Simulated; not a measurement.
# F4GeH2: reaction (ligand exchange), part 4 of 4

Wanted: the energy profile along the reaction (ligand exchange), from relaxed end points and a band of images. Meant to form: Ge1–F6, H7–H2; to break: Ge1–H2, H7–F6. The start is a guess near the saddle point, from which both ends are pulled out.

RKS PBE/def2-SVP. The steps go on from the part before.

### Step 12. Another band, settings changed

crystal.atoms is end A as relaxed above, and neb.final_atoms is end B, turned to lie on A. With 5 inner images the band has 7 in all. The start path is listed, through a guess of the saddle.

Contents of input.yaml:

```yaml
crystal:
  periodic: [false, false, false]
  atoms:
    - { symbol: Ge, position_ang: [0.232497, 0.123457, 0.115846] }
    - { symbol: H, position_ang: [0.706606, 0.364336, 1.548035] }
    - { symbol: F, position_ang: [1.576399, -0.31196, -0.893482] }
    - { symbol: F, position_ang: [-0.515177, 1.457092, -0.692328] }
    - { symbol: F, position_ang: [-0.849226, -1.262, -0.080054] }
    - { symbol: F, position_ang: [-1.997955, 0.202963, 1.574475] }
    - { symbol: H, position_ang: [-2.039446, -0.573889, 1.031009] }
basis:
  gaussian: { orbitals: def2-SVP }
hamiltonian:
  xc: pbe
neb:
  order_check: false
  images: 5
  f_tol: 0.05
  max_iterations: 10
  final_atoms:
    - { symbol: Ge, position_ang: [-0.55789637, 0.01270119, -0.72081748] }
    - { symbol: H, position_ang: [0.20462021, -0.06113579, 3.39143736] }
    - { symbol: F, position_ang: [1.07584716, -0.18108926, -0.22116628] }
    - { symbol: F, position_ang: [-0.70549613, 1.44180822, -1.66620631] }
    - { symbol: F, position_ang: [-1.0410494, -1.35019613, -1.65192783] }
    - { symbol: F, position_ang: [-1.57290224, 0.14178478, 0.66661328] }
    - { symbol: H, position_ang: [-0.28942522, -0.003874, 2.80556826] }
  initial_path:
    images:
      - { positions_ang: [[0.232497, 0.123457, 0.115846], [0.706606, 0.364336, 1.548035], [1.576399, -0.31196, -0.893482], [-0.515177, 1.457092, -0.692328], [-0.849226, -1.262, -0.080054], [-1.997955, 0.202963, 1.574475], [-2.039446, -0.573889, 1.031009]] }
      - { positions_ang: [[0.14309655, 0.06673833, 0.06608601], [0.5157687, 0.25947503, 1.65085799], [1.54727599, -0.26863209, -0.83761992], [-0.60553157, 1.41949275, -0.66134206], [-0.88558021, -1.30390519, -0.20153132], [-1.94786195, 0.17256261, 1.29928217], [-1.65346951, -0.34573246, 1.28776813]] }
      - { positions_ang: [[0.05369609, 0.01001966, 0.01632601], [0.32493141, 0.15461407, 1.75368098], [1.51815298, -0.22530417, -0.78175784], [-0.69588614, 1.38189351, -0.63035612], [-0.92193442, -1.34581037, -0.32300864], [-1.89776889, 0.14216223, 1.02408935], [-1.26749303, -0.11757592, 1.54452726]] }
      - { positions_ang: [[-0.03570436, -0.04669901, -0.03343398], [0.13409411, 0.0497531, 1.85650397], [1.48902997, -0.18197626, -0.72589575], [-0.78624071, 1.34429426, -0.59937018], [-0.95828863, -1.38771556, -0.44448596], [-1.84767584, 0.11176184, 0.74889652], [-0.88151654, 0.11058062, 1.80128639]] }
      - { positions_ang: [[-0.20976836, -0.02689894, -0.26256181], [0.15760281, 0.01279014, 2.36814843], [1.35130237, -0.18168059, -0.5576526], [-0.75932585, 1.37679891, -0.95498223], [-0.98587556, -1.37520908, -0.84696658], [-1.75608464, 0.12176949, 0.72146877], [-0.68415277, 0.07242908, 2.13604701]] }
      - { positions_ang: [[-0.38383237, -0.00709888, -0.49168964], [0.18111151, -0.02417282, 2.8797929], [1.21357476, -0.18138493, -0.38940944], [-0.73241099, 1.40930356, -1.31059427], [-1.01346248, -1.36270261, -1.24944721], [-1.66449344, 0.13177713, 0.69404102], [-0.48678899, 0.03427754, 2.47080763]] }
      - { positions_ang: [[-0.55789637, 0.01270119, -0.72081748], [0.20462021, -0.06113579, 3.39143736], [1.07584716, -0.18108926, -0.22116628], [-0.70549613, 1.44180822, -1.66620631], [-1.0410494, -1.35019613, -1.65192783], [-1.57290224, 0.14178478, 0.66661328], [-0.28942522, -0.003874, 2.80556826]] }
```

On the command line:

```sh
$ dft run input.yaml --threads 2 --pin off --max-ram 3072MiB --backend cpu --events-out ev --progress --plain --runs-dir out
```

What it wrote:

```text
Warning: RAYON_NUM_THREADS=2 ignored (pool sized by the plan → 2); use --threads N
Engine: dft, aarch64-unknown-linux-gnu
Functional definition: PBE
  parameter kappa = 0.804
  parameter beta = 0.06672455060314922
  exchange = pbe_x(kappa = kappa, mu = beta*pi^2/3)
  correlation = pbe_c(beta = beta)
1059 factors; their error is unknown
mean field evaluation 1: about -67380.8938 eV, gradient 6.3e1 eV
mean field evaluation 2: about -67359.4745 eV, gradient 1.3e2 eV
mean field evaluation 4: about -67386.6424 eV, gradient 5.9e0 eV
mean field evaluation 8: about -67386.6918 eV, gradient 1.2e-1 eV
mean field evaluation 16: about -67386.6206 eV, gradient 5.1e-5 eV
mean field -67386.62061424 eV, -2476.4126312812 hartree, gradient 5.1e-5 eV, S^2 0.000000; 0 other end points of the search recorded, 0 dependent functions left out
[... 4 lines left out ...]
mean field -67386.58387342 eV, -2476.4112810812 hartree, gradient 2.3e-5 eV, S^2 0.000000; 0 other end points of the search recorded, 0 dependent functions left out
[... 2 lines left out ...]
NEB end point (image 0): max|allowed force component| = 2.361e-2 eV/Å (the criterion of neb.relax_end_points is 1.000e-2)
NEB end point (image 6): max|allowed force component| = 6.188e-3 eV/Å (the criterion of neb.relax_end_points is 1.000e-2)
[... 1 line left out ...]
mean field -67377.56173676 eV, -2476.0797236742 hartree, gradient 2.3e-5 eV, S^2 0.000000; 0 other end points of the search recorded, 0 dependent functions left out
[... 4 lines left out ...]
mean field -67384.91806001 eV, -2476.3500635675 hartree, gradient 2.5e-5 eV, S^2 0.000000; 0 other end points of the search recorded, 0 dependent functions left out
[... 3 lines left out ...]
mean field -67383.14435636 eV, -2476.2848811605 hartree, gradient 1.8e-5 eV, S^2 0.000000; 0 other end points of the search recorded, 0 dependent functions left out
[... 4 lines left out ...]
mean field -67384.25175570 eV, -2476.3255773358 hartree, gradient 2.6e-5 eV, S^2 0.000000; 0 other end points of the search recorded, 0 dependent functions left out
[... 3 lines left out ...]
mean field -67385.85215553 eV, -2476.3843909447 hartree, gradient 5.5e-5 eV, S^2 0.000000; 0 other end points of the search recorded, 0 dependent functions left out
[... from here on, the SCF cycles and remarks between the steps are left out, and one step in 2 is shown ...]
NEB iter   1: max|band force component| = 6.880e1 eV/Å  barrier→ = 9.0589 eV  barrier← = 9.0221 eV  Δτ_max = 0.2000 Å  (183 SCF iters)
NEB iter   2: max|band force component| = 1.165e1 eV/Å  barrier→ = 2.0537 eV  barrier← = 2.0169 eV  Δτ_max = 0.2000 Å  (162 SCF iters)
NEB iter   4: max|band force component| = 2.004e0 eV/Å  barrier→ = 1.4841 eV  barrier← = 1.4473 eV  Δτ_max = 0.1949 Å  (152 SCF iters)
NEB iter   6: max|band force component| = 3.623e-1 eV/Å  barrier→ = 1.4952 eV  barrier← = 1.4585 eV  CI = image 3  Δτ_max = 0.1981 Å  (132 SCF iters)
NEB iter   8: max|band force component| = 4.054e-1 eV/Å  barrier→ = 1.5171 eV  barrier← = 1.4803 eV  CI = image 3  Δτ_max = 0.1020 Å  (137 SCF iters)
NEB iter  10: max|band force component| = 5.179e-2 eV/Å  barrier→ = 1.5136 eV  barrier← = 1.4768 eV  CI = image 3  Δτ_max = 0.0114 Å  (134 SCF iters)
[...]
this run last wrote the band of iteration 10 to <dir>
Error: NEB band did not converge after 10 iterations: max|band force component| = 5.18e-2 eV/Å (threshold 5.0e-2); raise `neb.max_iterations` in a new run, which can start from the last band evaluated (`neb.initial_path`, with `crystal.atoms` and `neb.final_atoms` set to its first and last images), add images, or start from endpoints closer to local minima. Where this run's directory can be resumed (`checkpoint.write`), a resume goes on for up to `neb.max_iterations` more; to start a new run from the last band, take its images' positions from the `neb_iteration` event of iteration 10 (`data.images[].positions_ang`), in the event stream of the run that computed that iteration (not this run's, if it was resumed behind it). With `checkpoint.write`, `steps/00-neb/state/checkpoint.json` in the run directory holds the last saved band, under `neb.evaluated.images[].positions_ang` (a band under a hybrid functional on support functions is neither saved nor resumed: `neb.initial_path` says where its path is): check the last entry of `neb.iterations` there, which is earlier than 10 if that iteration was not saved or its write failed. If the band's step has no `state` directory and holds `state.next`, a write was cut short, and the file is under `state.next` instead (behind a loss of power it can be under `state.prev`)
this run wrote the band of iteration 10 to <dir> as well, whether or not its events were kept: a new run's `neb.initial_path` can list its `images[].positions_ang`
a run's events are kept only if it was started with --events-out <file>, and are in that file
```

Wall time 69 s (2 threads of Arm Neoverse V1, shared host); peak memory 0.14 GiB.

### Step 13. The band, image by image

The run ended unconverged after 10 band iterations. The table shows its last band, which is no minimum-energy path. Images 0 and 6 are the ends. Energies count from image 0; the path length is the program's own measure over all atoms.

| image | path (Å) | energy (eV) | Ge1–F6 (Å) | H7–H2 (Å) | Ge1–H2 (Å) | H7–F6 (Å) | band force (eV/Å) |
| --- | --- | --- | --- | --- | --- | --- | --- |
| 0 | 0.000 | 0.0000 | 2.67 | 2.95 | 1.53 | 0.95 | - |
| 1 | 0.978 | 0.2053 | 2.64 | 2.61 | 1.53 | 0.94 | 0.042 |
| 2 | 1.957 | 0.3877 | 2.50 | 1.80 | 1.55 | 0.94 | 0.023 |
| 3* | 2.936 | 1.5136 | 1.94 | 0.98 | 1.80 | 1.26 | 0.052 |
| 4 | 3.908 | 0.4365 | 1.74 | 0.77 | 2.50 | 1.95 | 0.022 |
| 5 | 4.881 | 0.0633 | 1.72 | 0.77 | 3.29 | 2.44 | 0.016 |
| 6 | 5.854 | 0.0367 | 1.72 | 0.77 | 4.18 | 2.50 | - |

The star marks the climbing image.

image, energy (eV) and a bar:
```
        0      0.000 
        1      0.205 ####
        2      0.388 ########
        3      1.514 ##############################
        4      0.436 #########
        5      0.063 #
        6      0.037 #
```

### Step 14. Dynamics from the top

It starts at the highest inner image of the first converged band: 200 steps of 0.5 fs at constant energy, with velocities drawn for 300 K.

Contents of input.yaml:

```yaml
crystal:
  periodic: [false, false, false]
  atoms:
    - { symbol: Ge, position_ang: [-0.306712, -0.030008, -0.040542] }
    - { symbol: H, position_ang: [0.212751, 0.034832, 1.682333] }
    - { symbol: F, position_ang: [1.4079, -0.153432, -0.337221] }
    - { symbol: F, position_ang: [-0.707249, 1.417852, -0.892798] }
    - { symbol: F, position_ang: [-0.888525, -1.504552, -0.726366] }
    - { symbol: F, position_ang: [-1.844229, 0.132846, 1.140599] }
    - { symbol: H, position_ang: [-0.760239, 0.102462, 1.777495] }
basis:
  gaussian: { orbitals: def2-SVP }
hamiltonian:
  xc: pbe
md:
  timestep: 0.5
  n_steps: 200
  ensemble: nve
  temperature: 300.0
  initial_velocities: maxwell_boltzmann
  seed: 10212
```

On the command line:

```sh
$ dft run input.yaml --threads 2 --pin off --max-ram 3072MiB --backend cpu --events-out ev --progress --plain --runs-dir out
```

What it wrote, cut to the lines that bear on the results:

```text
Warning: RAYON_NUM_THREADS=2 ignored (pool sized by the plan → 2); use --threads N
[...]
[... 1 set-up line as earlier in the session ...]
[...]
1059 factors; their error is unknown
[...]
mean field -67385.10715962 eV, -2476.3570128499 hartree, gradient 4.3e-5 eV, S^2 0.000000; 0 other end points of the search recorded, 0 dependent functions left out
[...]
reference -67385.10718812 eV, -2476.3570138973 hartree; 35, 35 occupied and 63, 63 virtual orbitals, 1059 factors
[...]
md step    96: t =    48.00 fs  T =  1943.1 K  F+E_penalty+E_count = -67386.16959917 eV  E_kin = 1.255796 eV  conserved = -67384.91380340 eV  (26 SCF iters)
md step    97: t =    48.50 fs  T =  1924.4 K  F+E_penalty+E_count = -67386.15749161 eV  E_kin = 1.243761 eV  conserved = -67384.91373047 eV  (26 SCF iters)
md step    98: t =    49.00 fs  T =  1901.3 K  F+E_penalty+E_count = -67386.14220395 eV  E_kin = 1.228813 eV  conserved = -67384.91339082 eV  (26 SCF iters)
```

### Step 15. The output, continued: dynamics from the highest image of the converged band

Output, continued, cut to the lines that bear on the results:

```text
md step    99: t =    49.50 fs  T =  1882.0 K  F+E_penalty+E_count = -67386.12924424 eV  E_kin = 1.216362 eV  conserved = -67384.91288187 eV  (25 SCF iters)
[...]
md step   124: t =    62.00 fs  T =  1834.9 K  F+E_penalty+E_count = -67386.09953357 eV  E_kin = 1.185915 eV  conserved = -67384.91361821 eV  (26 SCF iters)
[...]
Atom 3 at    -0.713799     1.271003    -0.549949 Å, force    -0.310862     0.577761    -0.076142 eV/Å
Atom 4 at    -0.793386    -1.512216    -0.722226 Å, force     0.493345     0.784977     0.248086 eV/Å
Atom 5 at    -3.722960     0.666922     1.940893 Å, force     0.895355     0.450987     0.811668 eV/Å
Atom 6 at    -4.318465     0.321684     1.343183 Å, force    -0.821434    -0.471261    -0.846221 eV/Å
Dipole moment:    -0.129930    -0.093426     0.251543 e Å
```

Run time: 4.3 min. Hardware: 2 threads of Arm Neoverse V1, shared host; peak memory 0.13 GiB.

### Step 16. Frames and traces

One step in 11; energies are changes from step 0:

| time (fs) | T (K) | potential energy change (meV/atom) | total energy change (meV/atom) | Ge1–F6 (Å) | H7–H2 (Å) |
| --- | --- | --- | --- | --- | --- |
| 0.0 | 300 | 0.0 | 0.00 | 1.95 | 0.98 |
| 5.5 | 226 | 6.9 | 0.04 | 1.98 | 1.05 |
| 11.0 | 496 | -18.1 | 0.03 | 2.02 | 1.17 |
| 16.5 | 741 | -40.7 | 0.03 | 2.08 | 1.52 |
| 22.0 | 1169 | -80.3 | -0.10 | 2.18 | 1.85 |
| 27.5 | 1376 | -99.4 | -0.03 | 2.29 | 2.07 |
| 33.0 | 1586 | -118.6 | 0.09 | 2.43 | 2.21 |
| 38.5 | 1819 | -140.3 | -0.02 | 2.58 | 2.30 |
| 44.0 | 1966 | -153.9 | -0.13 | 2.75 | 2.51 |
| 49.5 | 1882 | -146.0 | 0.06 | 2.93 | 2.84 |
| 55.0 | 1823 | -140.5 | 0.07 | 3.10 | 3.15 |
| 60.5 | 1896 | -147.5 | -0.17 | 3.27 | 3.48 |
| 66.0 | 1802 | -138.7 | -0.07 | 3.44 | 3.82 |
| 71.5 | 1677 | -127.1 | 0.10 | 3.61 | 4.14 |
| 77.0 | 1809 | -139.4 | -0.15 | 3.77 | 4.31 |
| 82.5 | 1831 | -141.5 | -0.17 | 3.94 | 4.47 |
| 88.0 | 1721 | -131.1 | 0.10 | 4.11 | 4.64 |
| 93.5 | 1864 | -144.4 | -0.05 | 4.28 | 4.66 |
| 99.0 | 1905 | -148.3 | -0.18 | 4.45 | 4.76 |
| 100.0 | 1852 | -143.4 | -0.06 | 4.48 | 4.76 |

time (fs), T (K) and a bar:
```
      0.0        300 #
      4.5        227 
      8.5        321 ##
     13.0        659 #######
     17.5        814 ##########
     21.5       1127 ###############
     26.0       1273 ##################
     30.5       1613 #######################
     35.0       1697 #########################
     39.0       1832 ###########################
     43.5       1932 #############################
     48.0       1943 #############################
     52.0       2001 ##############################
     56.5       1809 ###########################
     61.0       1896 ############################
     65.0       1772 ##########################
     69.5       1827 ###########################
     74.0       1761 ##########################
     78.5       1719 #########################
     82.5       1831 ###########################
     87.0       1749 ##########################
     91.5       1918 #############################
     95.5       1777 ##########################
    100.0       1852 ###########################
```

Bonds that form or break, judged by distance (formed within 1.15 times the sum of covalent radii and held on average over 12 fs, broken when stretched by half; pairs already stretched at the start don't count as bonds):

| time (fs) | bond | event |
| --- | --- | --- |
| 13.5 | F6–H7 | forms |
| 41.0 | Ge1–F6 | breaks |

The last frame stands with the bonds of end A.

### Step 17. A trajectory let go at the top

It starts at the highest inner image of the first converged band: 200 steps of 0.5 fs at constant energy, with velocities drawn for 100 K.

Edit input.yaml of step 14 so:

```diff
@@ -18,4 +18,4 @@
   ensemble: nve
-  temperature: 300.0
+  temperature: 100.0
   initial_velocities: maxwell_boltzmann
-  seed: 10212
+  seed: 10213
```

On the command line:

```sh
$ dft run input.yaml --threads 2 --pin off --max-ram 3072MiB --backend cpu --events-out ev --progress --plain --runs-dir out
```

What it wrote, cut to the lines that bear on the results:

```text
Warning: RAYON_NUM_THREADS=2 ignored (pool sized by the plan → 2); use --threads N
[...]
[... 1 set-up line as earlier in the session ...]
[...]
1059 factors; their error is unknown
[...]
mean field -67385.10715962 eV, -2476.3570128499 hartree, gradient 4.3e-5 eV, S^2 0.000000; 0 other end points of the search recorded, 0 dependent functions left out
[...]
reference -67385.10718812 eV, -2476.3570138973 hartree; 35, 35 occupied and 63, 63 virtual orbitals, 1059 factors
[...]
md step    96: t =    48.00 fs  T =  2059.0 K  F+E_penalty+E_count = -67386.37339626 eV  E_kin = 1.330705 eV  conserved = -67385.04269148 eV  (29 SCF iters)
md step    97: t =    48.50 fs  T =  2052.8 K  F+E_penalty+E_count = -67386.36942141 eV  E_kin = 1.326732 eV  conserved = -67385.04268954 eV  (25 SCF iters)
md step    98: t =    49.00 fs  T =  2044.0 K  F+E_penalty+E_count = -67386.36372836 eV  E_kin = 1.321055 eV  conserved = -67385.04267318 eV  (26 SCF iters)
```

### Step 18. The output, continued: dynamics from the highest image of the converged band

Output, continued, cut to the lines that bear on the results:

```text
md step    99: t =    49.50 fs  T =  2032.9 K  F+E_penalty+E_count = -67386.35650965 eV  E_kin = 1.313865 eV  conserved = -67385.04264490 eV  (26 SCF iters)
[...]
md step   124: t =    62.00 fs  T =  1750.2 K  F+E_penalty+E_count = -67386.17363583 eV  E_kin = 1.131135 eV  conserved = -67385.04250052 eV  (28 SCF iters)
[...]
Atom 3 at    -0.700098     1.243691    -1.293511 Å, force    -0.077132     1.099036    -0.514331 eV/Å
Atom 4 at    -0.911103    -1.373703    -1.210273 Å, force     0.085855    -0.386322     0.159261 eV/Å
Atom 5 at    -1.305930     0.060261     1.417787 Å, force    -0.000006    -0.117121    -2.561360 eV/Å
Atom 6 at     5.111028     0.381152     4.423830 Å, force    -0.177530     0.071868     0.227706 eV/Å
Dipole moment:     0.021510    -0.015678    -0.229683 e Å
```

Wall time 4.3 min (2 threads of Arm Neoverse V1, shared host); peak memory 0.13 GiB.

### Step 19. The trajectory

The trajectory, every 15 steps (energies from step 0):

```
time (fs)  T (K)  potential energy change (meV/atom)  total energy change (meV/atom)  Ge1–F6 (Å)  H7–H2 (Å)
      0.0    100                                 0.0                            0.00        1.95       0.98
      7.5    154                                -5.0                            0.01        1.93       0.88
     15.0    700                               -55.4                            0.00        1.89       0.81
     22.5   1381                              -118.3                           -0.02        1.79       0.78
     30.0   1457                              -125.3                           -0.01        1.66       0.78
     37.5   1537                              -132.7                            0.01        1.63       0.78
     45.0   2042                              -179.4                           -0.03        1.72       0.77
     52.5   1942                              -170.1                           -0.01        1.83       0.77
     60.0   1756                              -152.9                            0.00        1.87       0.77
     67.5   1851                              -161.6                           -0.01        1.80       0.77
     75.0   1818                              -158.7                           -0.03        1.68       0.77
     82.5   1312                              -111.9                            0.01        1.62       0.77
     90.0   1404                              -120.4                           -0.02        1.69       0.76
     97.5   1389                              -119.0                           -0.01        1.81       0.76
    100.0   1352                              -115.6                           -0.01        1.84       0.78
```

time (fs), T (K) and a bar:
```
      0.0        100 
      4.5        105 
      8.5        187 #
     13.0        495 ######
     17.5        967 #############
     21.5       1319 ###################
     26.0       1502 #####################
     30.5       1443 #####################
     35.0       1410 ####################
     39.0       1653 ########################
     43.5       1987 #############################
     48.0       2059 ##############################
     52.0       1959 ############################
     56.5       1816 ##########################
     61.0       1750 #########################
     65.0       1794 ##########################
     69.5       1888 ###########################
     74.0       1861 ###########################
     78.5       1568 ######################
     82.5       1312 ###################
     87.0       1320 ###################
     91.5       1429 ####################
     95.5       1419 ####################
    100.0       1352 ###################
```

The last frame stands with the bonds of end B.

### Step 20. What came out

This closing draws on all 4 parts.

| quantity | value |
| --- | --- |
| end A | 24 moves, 0.356 eV lower |
| end B | 19 moves, 0.213 eV lower |
| first band: barrier forwards | 1.513 eV |
| first band: barrier backwards | 1.477 eV |
| first band: second end relative to first | +0.037 eV |
| first band: highest image | 3 of 0 to 6, climbing |
| first band: band iterations | 11 |
| pieces at the ends | F3GeH + FH → F4Ge + H2 |
| imaginary modes at the top | 1005i cm⁻¹ |
| second band | not converged, 10 iterations, 5 inner images |
| time, first and second band | 86 s and 69 s |
| trajectory at 300 K, after 100 fs | with the bonds of end A, at 1852 K |
| trajectory at 100 K, after 100 fs | with the bonds of end B, at 1352 K |

**Reading.** In the first band: the barrier from the first end is 1.51 eV, 59 times kT at 300 K; with a typical attempt rate of 10^13 per second that is roughly 10^-12 events a second. Going back costs 1.48 eV, since the second end is 0.037 eV above the first. By distance, end A alone has Ge1–H2, F6–H7 and end B alone has Ge1–F6, H2–H7. One imaginary mode, as a first-order saddle point has. As for the second band: the cap on iterations is too low for the band to settle. Zero-point energy and entropy are left out. Semilocal functionals tend to give barriers that are too low.
